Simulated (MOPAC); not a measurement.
**SiNH5SeO (SMILES N[SiH](O)[SeH]): a chain of runs**

Aim: a geometry optimisation (singlet SiNH5SeO, PM6-D3H4), then vibrational wavenumbers (singlet SiNH5SeO, PM6-D3H4), then the charge distribution (singlet SiNH5SeO, PM6-D3H4), then the energy (triplet SiNH5SeO, PM6-D3H4), then a geometry optimisation (triplet SiNH5SeO, PM6-D3H4) of H5NOSeSi. 

The results are computed with MOPAC 23.2.5.

3 further runs of the same task are left out: 3 set aside as unsound or not needed.

### Step 1. The structure to begin with

The species is SiNH5SeO (9 atoms), meant as a singlet with charge 0. SMILES: `N[SiH](O)[SeH]`. All atoms were displaced at random from a relaxed shape. The run starts from this shape.

Bond lengths: N1–Si2 1.684 Å, Si2–O3 1.609 Å, Si2–Se4 2.362 Å, N1–H5 1.010 Å, N1–H6 0.985 Å, Si2–H7 1.528 Å, O3–H8 0.952 Å, Se4–H9 1.494 Å. Some angles: N1–Si2–O3 108.2°, N1–Si2–Se4 111.6°, O3–Si2–Se4 111.4°, N1–Si2–H7 110.5°, O3–Si2–H7 116.1°, Se4–Si2–H7 99.0°, Si2–N1–H5 115.0°, Si2–N1–H6 125.3°, Si2–O3–H8 123.9°, Si2–Se4–H9 95.0°.

### Step 2. A geometry optimisation at PM6-D3H4 (COSMO water) (run 1)

run.mop

```
PM6-D3H4 PRECISE EPS=78.4 BFGS GNORM=0.1 CYCLES=300 THREADS=1 AUX(PRECISION=6)
H5NOSeSi charge 0

N     0.000000  0    0.000000  0    0.000000  0   0   0   0
Si    1.683580  1    0.000000  0    0.000000  0   1   0   0
O     1.609463  1  108.198720  1    0.000000  0   2   1   0
Se    2.361922  1  111.370450  1 -123.030230  1   2   3   1
H     1.010162  1  115.033430  1   -8.059440  1   1   2   3
H     0.984648  1  111.057520  1  149.666930  1   1   5   2
H     1.527861  1  116.059760  1  124.773680  1   2   3   1
H     0.952137  1  123.909320  1  -60.277400  1   3   2   7
H     1.494161  1   95.041340  1  174.340950  1   4   2   7
```

Started as:

```bash
mopac run.mop
```

run.out:

```text
MOPAC v23.2.5
PM6-D3H4 CALCULATION RESULTS
[...]
 *  GNORM      - EXIT WHEN GRADIENT NORM DROPS BELOW 0.100
[...]
           Empirical Formula: H5 N O Si Se  =     9 atoms
      MOLECULAR POINT GROUP   :   C1
[...]
 CYCLE:     1 TIME:   0.008 TIME LEFT:  2.00D  GRAD.:    16.900 HEAT: -106.7307
[...]
 CYCLE:    37 TIME:   0.023 TIME LEFT:  2.00D  GRAD.:     0.863 HEAT: -117.8650
[...]
     SCF FIELD WAS ACHIEVED
[...]
          FINAL HEAT OF FORMATION =       -117.86503 KCAL/MOL =    -493.14729 KJ/MOL
          VAN DER WAALS AREA      =        122.03 SQUARE ANGSTROMS
          DIELECTRIC ENERGY       =         -0.51423 EV
          COSMO AREA              =        122.03 SQUARE ANGSTROMS
          COSMO VOLUME            =        111.53 CUBIC ANGSTROMS
          GRADIENT NORM           =          0.83781          =       0.27927 PER ATOM
          IONIZATION POTENTIAL    =          9.277375 EV
          HOMO LUMO ENERGIES (EV) =         -9.277  0.033
          NO. OF FILLED LEVELS    =         13
          MOLECULAR WEIGHT        =        142.0911         POINT GROUP:  C1
[...]
 DIPOLE           X         Y         Z       TOTAL
 POINT-CHG.    -2.158     0.573    -1.041     2.464
 HYBRID        -0.897     0.443     0.480     1.109
 SUM           -3.055     1.016    -0.562     3.268
[...]
 * JOB ENDED NORMALLY *
[...]
```

Wall time 0.36 s (1 thread of Intel Xeon Gold 6455B (Sapphire Rapids), shared host).

Step by step:

```
step  energy from the first frame kept (eV)
   0                                 0.0000
   2                                -0.1383
   4                                -0.2729
   6                                -0.3728
   8                                -0.3955
  10                                -0.4258
  12                                -0.4370
  14                                -0.4520
  16                                -0.4531
  18                                -0.4559
  20                                -0.4594
  22                                -0.4688
  24                                -0.4779
  26                                -0.4797
  28                                -0.4825
  30                                -0.4827
  32                                -0.4827
  34                                -0.4828
  36                                -0.4828
```

After the run. Bond lengths: N1–Si2 1.693 Å, Si2–O3 1.547 Å, Si2–Se4 2.229 Å, N1–H5 1.026 Å, N1–H6 1.036 Å, Si2–H7 1.447 Å, O3–H8 0.924 Å, Se4–H9 1.489 Å. Some angles: N1–Si2–O3 111.8°, N1–Si2–Se4 115.6°, O3–Si2–Se4 109.5°, N1–Si2–H7 105.1°, O3–Si2–H7 103.4°, Se4–Si2–H7 110.6°, Si2–N1–H5 127.0°, Si2–N1–H6 121.3°, Si2–O3–H8 174.2°, Si2–Se4–H9 81.7°.

### Step 3. The harmonic vibrations at PM6-D3H4 (COSMO water) (run 2)

run.mop

```
THERMO(100,1000,300) EPS=78.4 PRECISE FORCE PM6-D3H4 AUX(PRECISION=9) THREADS=1
H5NOSeSi, PM6-D3H4

N      0.000000 +1     0.000000 +1     0.000000 +1
Si     1.692504 +1     0.000000 +1     0.000000 +1
O      2.267781 +1     1.436113 +1     0.000000 +1
Se     2.655719 +1    -1.188918 +1     1.620252 +1
H     -0.618110 +1     0.771895 +1     0.273698 +1
H     -0.538129 +1    -0.843025 +1    -0.271176 +1
H      2.068441 +1    -0.512498 +1    -1.299783 +1
H      2.523902 +1     2.323639 +1     0.009939 +1
H      1.731879 +1    -2.237039 +1     1.104893 +1
```

Started as:

```bash
mopac run.mop
```

run.out:

```text
MOPAC v23.2.5
PM6-D3H4 CALCULATION RESULTS
[...]
           Empirical Formula: H5 N O Si Se  =     9 atoms
      MOLECULAR POINT GROUP   :   C1
[...]
 DIPOLE           X         Y         Z       TOTAL
 POINT-CHG.    -2.158     0.573    -1.041     2.464
 HYBRID        -0.897     0.443     0.480     1.109
 SUM           -3.055     1.016    -0.562     3.268
          GRADIENT NORM =   2.08529
[...]
           GRADIENT NORM SHOULD BE LESS THAN ABOUT 1.0 FOR THERMO
[...]
          ZERO POINT ENERGY      31.067 KCAL/MOL
[...]
 FREQUENCY           134.92         N 1 -- H 6         +41.1% (209.9%)      1.9%
[...]
 FREQUENCY           186.06         Se4 -- H 9         +49.9% ( 90.4%)      0.1%
[...]
 FREQUENCY          2295.93         O 3 -- H 8         +99.6% ( 99.8%)     99.9%
[...]
 FREQUENCY          2383.14         Se4 -- H 9        +100.0% (100.0%)    100.0%
[...]
 FREQUENCY          2672.47         N 1 -- H 6         +63.1% ( 82.3%)     98.9%
[...]
 FREQUENCY          2809.06         N 1 -- H 5         +65.3% ( 78.2%)     99.6%
[...]
           FORCE CONSTANT IN CARTESIAN COORDINATES (Millidynes/A)
    ATOM   CHEMICAL       X               Y               Z
   NUMBER   SYMBOL  FORCE CONSTANT  FORCE CONSTANT  FORCE CONSTANT
      1       N        7.598852        5.023486        1.200996
      2      Si        6.612302        5.206732        3.733515
      3       O        1.162798        4.530467        0.642097
      4      Se        2.005916        2.185464        1.610741
      5       H        1.995810        2.747110        0.412038
      6       H        1.681740        2.960505        0.402785
      7       H        0.583796        0.669546        2.256935
      8       H        0.431528        2.759357        0.254418
      9       H        1.296099        1.815716        0.447839
[...]
 * JOB ENDED NORMALLY *
[...]
```

It took 0.5 s on 1 thread of Intel Xeon Gold 6455B (Sapphire Rapids), shared host.

### Step 4. Energy and one-electron properties at PM6-D3H4 (COSMO water) (run 3)

h5nosesi.mop

```
PM6-D3H4 1SCF EPS=78.4 PRTINT SUPER AUX(PRECISION=6) THREADS=1
H5NOSeSi properties

N 0.000000 1 0.000000 1 0.000000 1
Si 1.692504 1 0.000000 1 0.000000 1
O 2.267781 1 1.436113 1 0.000000 1
Se 2.655719 1 -1.188918 1 1.620252 1
H -0.618110 1 0.771895 1 0.273698 1
H -0.538129 1 -0.843025 1 -0.271176 1
H 2.068441 1 -0.512498 1 -1.299783 1
H 2.523902 1 2.323639 1 0.009939 1
H 1.731879 1 -2.237039 1 1.104893 1
```

Started as:

```bash
mopac h5nosesi.mop
```

h5nosesi.out:

```text
MOPAC v23.2.5
PM6-D3H4 CALCULATION RESULTS
[...]
           Empirical Formula: H5 N O Si Se  =     9 atoms
      MOLECULAR POINT GROUP   :   C1
[...]
     SCF FIELD WAS ACHIEVED
[...]
          FINAL HEAT OF FORMATION =       -117.86503 KCAL/MOL =    -493.14729 KJ/MOL
          VAN DER WAALS AREA      =        122.03 SQUARE ANGSTROMS
          DIELECTRIC ENERGY       =         -0.51422 EV
          COSMO AREA              =        122.03 SQUARE ANGSTROMS
          COSMO VOLUME            =        111.53 CUBIC ANGSTROMS
          IONIZATION POTENTIAL    =          9.277375 EV
          HOMO LUMO ENERGIES (EV) =         -9.277  0.033
          NO. OF FILLED LEVELS    =         13
          MOLECULAR WEIGHT        =        142.0911         POINT GROUP:  C1
[...]
              NET ATOMIC CHARGES AND DIPOLE CONTRIBUTIONS
  ATOM NO.   TYPE          CHARGE      No. of ELECS.   s-Pop       p-Pop       d-Pop
    1          N          -0.570169        5.5702     1.48206     4.08811
    2         Si           0.116193        3.8838     1.04003     1.42872     1.41506
    3          O          -0.455103        6.4551     1.55457     4.90054
    4         Se          -0.226016        6.2260     1.99110     4.23491
    5          H           0.276221        0.7238     0.72378
    6          H           0.284822        0.7152     0.71518
    7          H           0.023828        0.9762     0.97617
    8          H           0.388994        0.6110     0.61101
    9          H           0.161231        0.8388     0.83877
 DIPOLE           X         Y         Z       TOTAL
 POINT-CHG.    -2.158     0.573    -1.041     2.464
 HYBRID        -0.897     0.443     0.480     1.109
 SUM           -3.055     1.016    -0.562     3.268
[...]
 * JOB ENDED NORMALLY *
[...]
```

Run time: 0.04 s. Hardware: 1 thread of Intel Xeon Gold 6455B (Sapphire Rapids), shared host.

Atomic charges (e):

```csv
atom,program's own
N1,-0.570
Si2,+0.116
O3,-0.455
Se4,-0.226
H5,+0.276
H6,+0.285
H7,+0.024
H8,+0.389
H9,+0.161
```

### Step 5. The triplet: the energy at PM6-D3H4 (COSMO water) (run 4)

job.mop

```
UHF DISP 1SCF TRIPLET EPS=78.4 PM6-D3H4 THREADS=1 AUX(PRECISION=6)
H5NOSeSi

N      0.000000 +1     0.000000 +1     0.000000 +1
Si     1.692504 +1     0.000000 +1     0.000000 +1
O      2.267781 +1     1.436113 +1     0.000000 +1
Se     2.655719 +1    -1.188918 +1     1.620252 +1
H     -0.618110 +1     0.771895 +1     0.273698 +1
H     -0.538129 +1    -0.843025 +1    -0.271176 +1
H      2.068441 +1    -0.512498 +1    -1.299783 +1
H      2.523902 +1     2.323639 +1     0.009939 +1
H      1.731879 +1    -2.237039 +1     1.104893 +1
```

Started as:

```bash
mopac job.mop
```

job.out:

```text
MOPAC v23.2.5
PM6-D3H4 CALCULATION RESULTS
[...]
           Empirical Formula: H5 N O Si Se  =     9 atoms
      MOLECULAR POINT GROUP   :   C1
[...]
     SCF FIELD WAS ACHIEVED
[...]
                              SUM =        -34.29398 KCAL/MOL = FINAL HEAT OF FORMATION
          VAN DER WAALS AREA      =        122.03 SQUARE ANGSTROMS
          TOTAL ENERGY            =       -753.41208 EV
          ELECTRONIC ENERGY       =       -509.86102 EV
          CORE-CORE REPULSION     =       -243.55106 EV
          DIELECTRIC ENERGY       =         -0.73955 EV
          COSMO AREA              =        122.03 SQUARE ANGSTROMS
          COSMO VOLUME            =        111.53 CUBIC ANGSTROMS
          IONIZATION POTENTIAL    =          5.268424 EV
          ALPHA SOMO LUMO (EV)    =         -5.268  0.340
          BETA  SOMO LUMO (EV)    =         -9.381 -3.143
[...]
              NET ATOMIC CHARGES AND DIPOLE CONTRIBUTIONS
  ATOM NO.   TYPE          CHARGE      No. of ELECS.   s-Pop       p-Pop       d-Pop
    1          N          -0.605072        5.6051     1.49049     4.11458
    2         Si          -0.226838        4.2268     1.26011     1.66410     1.30263
    3          O          -0.484575        6.4846     1.56349     4.92109
    4         Se           0.261949        5.7381     1.98860     3.74945
    5          H           0.266865        0.7331     0.73313
    6          H           0.266311        0.7337     0.73369
    7          H          -0.042947        1.0429     1.04295
    8          H           0.370244        0.6298     0.62976
    9          H           0.194062        0.8059     0.80594
 DIPOLE           X         Y         Z       TOTAL
 POINT-CHG.     0.414    -2.775     3.358     4.376
 HYBRID        -1.257     0.434    -1.384     1.919
[...]
 * JOB ENDED NORMALLY *
[...]
```

Wall time 0.04 s (1 thread of Intel Xeon Gold 6455B (Sapphire Rapids), shared host).

### Step 6. The triplet: a geometry optimisation at PM6-D3H4 (COSMO water) (run 5)

mol.mop

```
EF CYCLES=200 GNORM=0.1 UHF TRIPLET EPS=78.4 PM6-D3H4 THREADS=1 AUX(PRECISION=6)
H5NOSeSi charge 0

N      0.000000 1     0.000000 1     0.000000 1
Si     1.692504 1     0.000000 1     0.000000 1
O      2.267781 1     1.436113 1     0.000000 1
Se     2.655719 1    -1.188918 1     1.620252 1
H     -0.618110 1     0.771895 1     0.273698 1
H     -0.538129 1    -0.843025 1    -0.271176 1
H      2.068441 1    -0.512498 1    -1.299783 1
H      2.523902 1     2.323639 1     0.009939 1
H      1.731879 1    -2.237039 1     1.104893 1
```

Started as:

```bash
mopac mol.mop
```

mol.out:

```text
MOPAC v23.2.5
PM6-D3H4 CALCULATION RESULTS

[... 72 lines left out ...]
          DIELECTRIC ENERGY       =         -0.81602 EV
[... 23 lines left out ...]
       FINAL  POINT  AND  DERIVATIVES
[... 71 lines left out ...]
 DIPOLE           X         Y         Z       TOTAL
[... 17 lines left out ...]
                    (SZ)    =    1.000000
                    (S**2)  =    2.012929

          ATOMIC ORBITAL SPIN POPULATIONS

    Atom   Total    s     px     py     pz   x^2-y^2  xz     z^2    yz     xy
         Atomic
    1  N  0.0311  0.017  0.020 -0.002 -0.004
    2 Si  0.6704  0.241 -0.006  0.094  0.080  0.021 -0.002  0.225  0.010  0.007
    3  O  0.0384  0.027  0.005  0.005  0.002
[... 5 lines of this table left out ...]
    9  H -0.0593 -0.059

 *                    *
 * JOB ENDED NORMALLY *
 *                    *

 TOTAL JOB TIME:             0.11 SECONDS

 == MOPAC DONE ==
```

It took 0.12 s on 1 thread of Intel Xeon Gold 6455B (Sapphire Rapids), shared host.

The run stopped without converging.

### Step 7. Summary of results

| quantity | value |
| --- | --- |
| run 1, PM6-D3H4: dipole moment | 3.27 D |
| run 1, PM6-D3H4: HOMO energy | -9.28 eV |
| run 1, PM6-D3H4: LUMO energy | 0.03 eV |
| run 1, PM6-D3H4: HOMO–LUMO gap | 9.31 eV |
| run 1, PM6-D3H4: heat of formation | -117.9 kcal/mol |
| run 2, PM6-D3H4: lowest harmonic wavenumber | 135 cm⁻¹ |
| run 2, PM6-D3H4: highest harmonic wavenumber | 2809 cm⁻¹ |
| run 2, PM6-D3H4: zero-point energy | 130.0 kJ/mol |
| triplet, run 4: total energy | -27.68738 Eh |
| triplet, run 4: dipole moment | 3.18 D |
| triplet, run 4: HOMO energy (over α and β) | -5.27 eV |
| triplet, run 4: LUMO energy (over α and β) | -3.14 eV |
| triplet, run 4: dispersion energy | -3.20 kJ/mol |
| triplet, run 4: heat of formation | -34.3 kcal/mol |
| triplet, run 4: ⟨S²⟩ | 2.011 |
| triplet, run 5 | no result (not converged) |
| vertical energy of the triplet above the singlet | 3.624 eV |

In words: At this shape the triplet lies 3.62 eV (350 kJ/mol) above the singlet. The optimisation (run 1, PM6-D3H4) stopped short of its gradient threshold. The optimisation (run 1, PM6-D3H4) took 36 steps and changed the energy by -0.483 eV. All 21 modes (run 2, PM6-D3H4) are real. The vibrations (run 2, PM6-D3H4) are taken at a shape not relaxed at this level, so they aren't the harmonic values of a minimum. 
